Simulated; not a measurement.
A first try at a single point from an input written key by key of B2H4S2, SMILES BSBS, using the program's Python interface.

`b2h4s2.py`
```python
import dft as az
import numpy as np

deck = {
    'crystal': {
        'periodic': [False, False, False],
        'atoms': [
            {'symbol': 'B', 'position_ang': [-0.3401, 1.6099, -0.5532]},
            {'symbol': 'S', 'position_ang': [0.944, 0.8965, 0.5231]},
            {'symbol': 'B', 'position_ang': [0.4683, -0.8477, -0.0238]},
            {'symbol': 'S', 'position_ang': [-0.6888, -1.829, 0.9675]},
            {'symbol': 'H', 'position_ang': [-0.1392, 1.9505, -1.6972]},
            {'symbol': 'H', 'position_ang': [-1.4757, 1.8389, -0.1359]},
            {'symbol': 'H', 'position_ang': [1.0535, -1.3296, -0.9473]},
            {'symbol': 'H', 'position_ang': [0.2701, -2.3467, 1.8109]},
        ],
    },
    'basis': {'gaussian': {'orbitals': 'cc-pVDZ'}},
    'correlation': {'method': 'mp2'},
    'output': {'forces': True},
}
session = az.Session.from_dict(deck)
summary = session.execute().report

print(f'E = {summary["free_energy_ev"]:.6f} eV = {summary["free_energy_ev"] / 27.211386246:.7f} Ha')
print('converged:', summary['converged'], ' doubts:', summary['published_state_doubts'] or 'none')
symbols = ['B', 'S', 'B', 'S', 'H', 'H', 'H', 'H']
parts = summary['correlation']
for name in ('random_phase', 'coupled_cluster', 'perturbative'):
    if name in parts:
        print(f'{name:16s} {parts[name]["energy"]["hartree"]:12.7f} Ha')
if 'second_order' in parts:
    pair = parts['second_order']
    print(f'MP2 same spin {pair["same_spin"]["hartree"]:.7f} Ha, opposite spin {pair["opposite_spin"]["hartree"]:.7f} Ha')
state = summary['mean_field']['state']
print(f'mean field: {state["energy"]["hartree"]:.7f} Ha, <S^2> = {abs(state["spin_squared"]):.4f}, stability: {state.get("stability", {}).get("kind")}')

print('forces (eV/A)')
for symbol, f in zip(symbols, summary['forces_ev_ang']):
    print(f'  {symbol:2s} {f[0]:9.4f} {f[1]:9.4f} {f[2]:9.4f}')
charges = summary['charge_distribution']
print('dipole moment', round(4.803205 * float(np.linalg.norm(charges['dipole_moment_e_ang'])), 3), 'D')
print('Mulliken:', [(s, round(q, 3)) for s, q in zip(symbols, charges['mulliken_charges_e'])])
```

```console
$ python b2h4s2.py
Traceback (most recent call last):
  File "b2h4s2.py", line 23, in <module>
    summary = session.execute().report
              ^^^^^^^^^^^^^^^
AttributeError: 'dft.Session' object has no attribute 'execute'
$ echo $?
1
```

What is wrong, and how is it mended?

The fault: a session has to be planned before it's executed. The correction:

```diff
--- before
+++ after
@@ -22,3 +22,3 @@
 session = az.Session.from_dict(deck)
-summary = session.execute().report
+summary = session.plan(threads=1).execute().report
```

With that change:

`python b2h4s2.py` gives:
```text
E = -23053.280525 eV = -847.1924332 Ha
converged: True  doubts: none
MP2 same spin -0.0996811 Ha, opposite spin -0.3319536 Ha
mean field: -846.7607985 Ha, <S^2> = 0.0000, stability: minimum
forces (eV/A)
  B    -1.1849    0.7235   -0.4195
  S     0.1654   -0.5044    0.0124
  B     1.1101    0.6488    0.2924
  S    -0.5749   -0.8497    0.8993
  H     0.2569   -0.1974    0.0798
  H     0.5659   -0.2152    0.0338
  H    -0.0334    0.0447   -0.3101
  H    -0.3051    0.3496   -0.5882
dipole moment 0.893 D
Mulliken: [('B', 0.086), ('S', -0.121), ('B', 0.072), ('S', -0.121), ('H', -0.024), ('H', -0.021), ('H', 0.005), ('H', 0.124)]
```

Total energies depend on the basis set; only differences at equal settings carry meaning. The geometry is a force-field or estimated start, not a minimum of this method, and the basis set is short of its limit. Finished in 2.7 s on 1 thread of Arm Neoverse V1, with other jobs on the host, peak memory 0.21 GiB.

(Lines on the test bed's own set-up are left out of the output.)
